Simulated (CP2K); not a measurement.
# CH5ClOSn (SMILES O[CH2][SnH2][Cl]) at GFN2-xTB

Aim: the vertical ionisation energy of CH5ClOSn at GFN2-xTB, from 2 runs. Input form: an ASE script.

Program for the calculation: CP2K 2026.2.

1 further run of the same task is left out (it didn't finish).

### 1 The system as given

CH5ClOSn: 9 atoms, total charge 0, spin state singlet. As SMILES, `O[CH2][SnH2][Cl]`. The shape comes from GFN2-xTB, which is rough for such elements, and wasn't checked as a minimum. This is one conformer, not always the lowest.

Bond lengths: O1–C2 1.402 Å, C2–Sn3 2.212 Å, Sn3–Cl4 2.302 Å, O1–H5 0.961 Å, C2–H6 1.091 Å, C2–H7 1.091 Å, Sn3–H8 1.697 Å, Sn3–H9 1.718 Å. Some angles: O1–C2–Sn3 104.6°, C2–Sn3–Cl4 106.4°, O1–C2–H6 111.3°, O1–C2–H7 112.4°, Sn3–C2–H6 110.9°, Sn3–C2–H7 108.7°, C2–O1–H5 110.0°, C2–Sn3–H8 110.7°, C2–Sn3–H9 116.5°, Cl4–Sn3–H8 107.1°.

### 2 Energy and gradient at GFN2-xTB

molecule.xyz reads:

```xyz
9

O      0.656590     0.774560    -1.412630
C      0.027170     0.963640    -0.174400
Sn     0.000930    -1.045760     0.750670
Cl    -1.950300    -2.052730     0.059830
H      0.390420     1.466030    -2.025020
H      0.578220     1.671410     0.447450
H     -1.000950     1.312540    -0.280480
H      1.284070    -1.991070     0.166850
H      0.013850    -1.098630     2.467750
```

cp2k_ase.py reads:

```python
import numpy as np
from ase.io import read
from ase.calculators.cp2k import CP2K

atoms = read("molecule.xyz")
atoms.set_cell([13.2, 13.7, 14.5])
atoms.center()
inp = """
&FORCE_EVAL
  METHOD Quickstep
  &DFT
    CHARGE 0
    MULTIPLICITY 1
    &QS
      METHOD XTB
      EPS_DEFAULT 1.0E-10
      &XTB
        GFN_TYPE TBLITE
        &TBLITE
          METHOD GFN2
        &END TBLITE
        CHECK_ATOMIC_CHARGES F
      &END XTB
    &END QS
    &POISSON
      PERIODIC NONE
      POISSON_SOLVER ANALYTIC
    &END POISSON
    &SCF
      SCF_GUESS ATOMIC
      EPS_SCF 1.0E-06
      MAX_SCF 150
      ADDED_MOS 2
      &DIAGONALIZATION
        ALGORITHM STANDARD
      &END DIAGONALIZATION
      &MIXING
        METHOD DIRECT_P_MIXING
        ALPHA 0.4
      &END MIXING
    &END SCF
    &PRINT
      &MOMENTS
        PERIODIC F
        REFERENCE COM
        MAX_MOMENT 1
      &END MOMENTS
      &MO ON
        ENERGIES T
        OCCUPATION_NUMBERS T
        NDIGITS 6
        &EACH
          QS_SCF 0
        &END EACH
        ADD_LAST NUMERIC
      &END MO
      &HIRSHFELD OFF
      &END HIRSHFELD
    &END PRINT
  &END DFT
  &SUBSYS
  &END SUBSYS
&END FORCE_EVAL
"""
calculator = CP2K(command="cp2k.psmp -s", label="mol", inp=inp, basis_set=None, basis_set_file=None, potential_file=None, pseudo_potential=None, xc=None, cutoff=None, max_scf=None, charge=None, uks=False,
            force_eval_method=None, print_level="LOW", poisson_solver=None, stress_tensor=False)
atoms.calc = calculator
print("E / eV:", round(atoms.get_potential_energy(), 6))
forces = atoms.get_forces()
print(np.array2string(forces, precision=5, suppress_small=True))
print("largest force / (eV/A): %.4f" % np.linalg.norm(forces, axis=1).max())
```

Command:

```
$ OMP_NUM_THREADS=1 python cp2k_ase.py
```

The log of the run:

```text
E / eV: -418.976963
[[ 0.00521 -0.00477  0.00382]
 [-0.00259  0.00178 -0.01629]
 [ 0.00053  0.00861 -0.0044 ]
 [ 0.00763  0.00332  0.00498]
 [-0.00181  0.0004  -0.00097]
 [ 0.00444 -0.00286  0.0137 ]
 [-0.0109   0.00187 -0.00082]
 [-0.00195 -0.00525  0.00016]
 [-0.00058 -0.0031  -0.00017]]
largest force / (eV/A): 0.0166
```

mol.out:

```text
CP2K| version string:                                       CP2K version 2026.2
 CP2K| Input file name                                                   mol.inp

[... 16 lines left out ...]
 *** WARNING in qs_kind_types.F:2330 :: Information provided in the input ***
[... 11 lines left out ...]
 *** WARNING in qs_kind_types.F:2330 :: Information provided in the input ***
[... 84 lines left out ...]
  Repulsive potential energy:                                   0.06780857429786
[... 4 lines left out ...]
  Electronic entropic energy:                                  -0.00000000000000
[... 5 lines left out ...]
 TB_DIPOLE| Dipole type                                             non-periodic
[... 3 lines left out ...]
 TB_DIPOLE| Derivative [a.u.]       0.00000000       0.00000000       0.00000000
[... 39 lines left out ...]
 -------------------------------------------------------------------------------
```

Run time: 1.3 s. Hardware: 1 thread of Intel Xeon 6975P-C (Granite Rapids), shared host; peak memory 0.19 GiB.

### 3 The doublet cation

molecule.xyz is that of step 2.

job.py reads:

```python
import numpy as np
from ase.io import read
from ase.calculators.cp2k import CP2K

atoms = read("molecule.xyz")
atoms.set_cell([13.2, 13.7, 14.5])
atoms.center()
inp = """
&FORCE_EVAL
 METHOD QS
 &DFT
  CHARGE 1
  MULTIPLICITY 2
  UKS T
  # Quickstep
  &QS
   METHOD XTB
   EPS_DEFAULT 1.0E-10
   &XTB
    GFN_TYPE TBLITE
    &TBLITE
     METHOD GFN2
    &END TBLITE
    CHECK_ATOMIC_CHARGES F
   &END XTB
  &END QS
  &POISSON
   PERIODIC NONE
   POISSON_SOLVER ANALYTIC
  &END POISSON
  # self-consistent field
  &SCF
   SCF_GUESS ATOMIC
   EPS_SCF 1.0E-06
   MAX_SCF 150
   ADDED_MOS 2
   &DIAGONALIZATION
    ALGORITHM STANDARD
   &END DIAGONALIZATION
   &MIXING
    METHOD DIRECT_P_MIXING
    ALPHA 0.4
   &END MIXING
  &END SCF
  # extra output
  &PRINT
   &MOMENTS
    PERIODIC F
    REFERENCE COM
    MAX_MOMENT 1
   &END MOMENTS
   &MO ON
    ENERGIES T
    OCCUPATION_NUMBERS T
    NDIGITS 6
    &EACH
     QS_SCF 0
    &END EACH
    ADD_LAST NUMERIC
   &END MO
   &HIRSHFELD OFF
   &END HIRSHFELD
  &END PRINT
 &END DFT
 # atoms, cell and kinds
 &SUBSYS
 &END SUBSYS
&END FORCE_EVAL
"""
cp2k = CP2K(command="cp2k.psmp -s", label="gas", inp=inp, basis_set=None, basis_set_file=None, potential_file=None, pseudo_potential=None, xc=None, cutoff=None, max_scf=None, charge=None, uks=False,
            force_eval_method=None, print_level="LOW", poisson_solver=None, stress_tensor=False)
atoms.calc = cp2k
print("E / eV:", round(atoms.get_potential_energy(), 6))
forces = atoms.get_forces()
print(np.array2string(forces, precision=5, suppress_small=True))
print("largest force / (eV/A): %.4f" % np.linalg.norm(forces, axis=1).max())
```

Command:

```
$ OMP_NUM_THREADS=1 python job.py
```

The log of the run:

```text
E / eV: -405.1022
[[-0.30333  0.25164  1.74467]
 [ 0.30976  1.11516 -2.04355]
 [ 0.18489 -1.35664  0.72869]
 [-0.04133  0.14809 -0.08539]
 [-0.27364 -0.16315 -0.48773]
 [ 0.32771 -0.41519  0.43579]
 [-0.17652 -0.01952 -0.02025]
 [ 0.07185  0.16435 -0.24209]
 [-0.09939  0.27526 -0.03014]]
largest force / (eV/A): 2.3485
```

gas.out:

```text
CP2K| version string:                                       CP2K version 2026.2
 CP2K| Input file name                                                   gas.inp

[... 16 lines left out ...]
 *** WARNING in qs_kind_types.F:2330 :: Information provided in the input ***
[... 11 lines left out ...]
 *** WARNING in qs_kind_types.F:2330 :: Information provided in the input ***
[... 111 lines left out ...]
  Repulsive potential energy:                                   0.06780857429786
[... 4 lines left out ...]
  Electronic entropic energy:                                  -0.00030635124618
[... 5 lines left out ...]
 TB_DIPOLE| Dipole type                                             non-periodic
[... 3 lines left out ...]
 TB_DIPOLE| Derivative [a.u.]       0.00000000       0.00000000       0.00000000
[... 49 lines left out ...]
 -------------------------------------------------------------------------------
```

It took 1.3 s on 1 thread of Intel Xeon 6975P-C (Granite Rapids), shared host; peak memory 0.19 GiB.

### 4 Outcome

Level: GFN2-xTB.

```
                                                   quantity         value
                             singlet CH5ClOSn: total energy  -15.39712 Eh
singlet CH5ClOSn: dipole moment (from atomic charges alone)        2.16 D
                              singlet CH5ClOSn: HOMO energy     -11.20 eV
                              singlet CH5ClOSn: LUMO energy      -6.56 eV
                            singlet CH5ClOSn: HOMO–LUMO gap       4.64 eV
                               doublet cation: total energy  -14.88723 Eh
         doublet cation: HOMO energy (highest over α and β)     -16.75 eV
          doublet cation: LUMO energy (lowest over α and β)     -16.58 eV
         vertical ionisation energy (to the doublet cation)     13.875 eV
```

The vertical ionisation energy comes to 13.87 eV (320 kcal/mol). No empirical shift is applied, and without it xTB methods put this difference several eV too high. The dipole (singlet CH5ClOSn) comes from point charges on the atoms alone, without atomic dipoles, so it is partial.
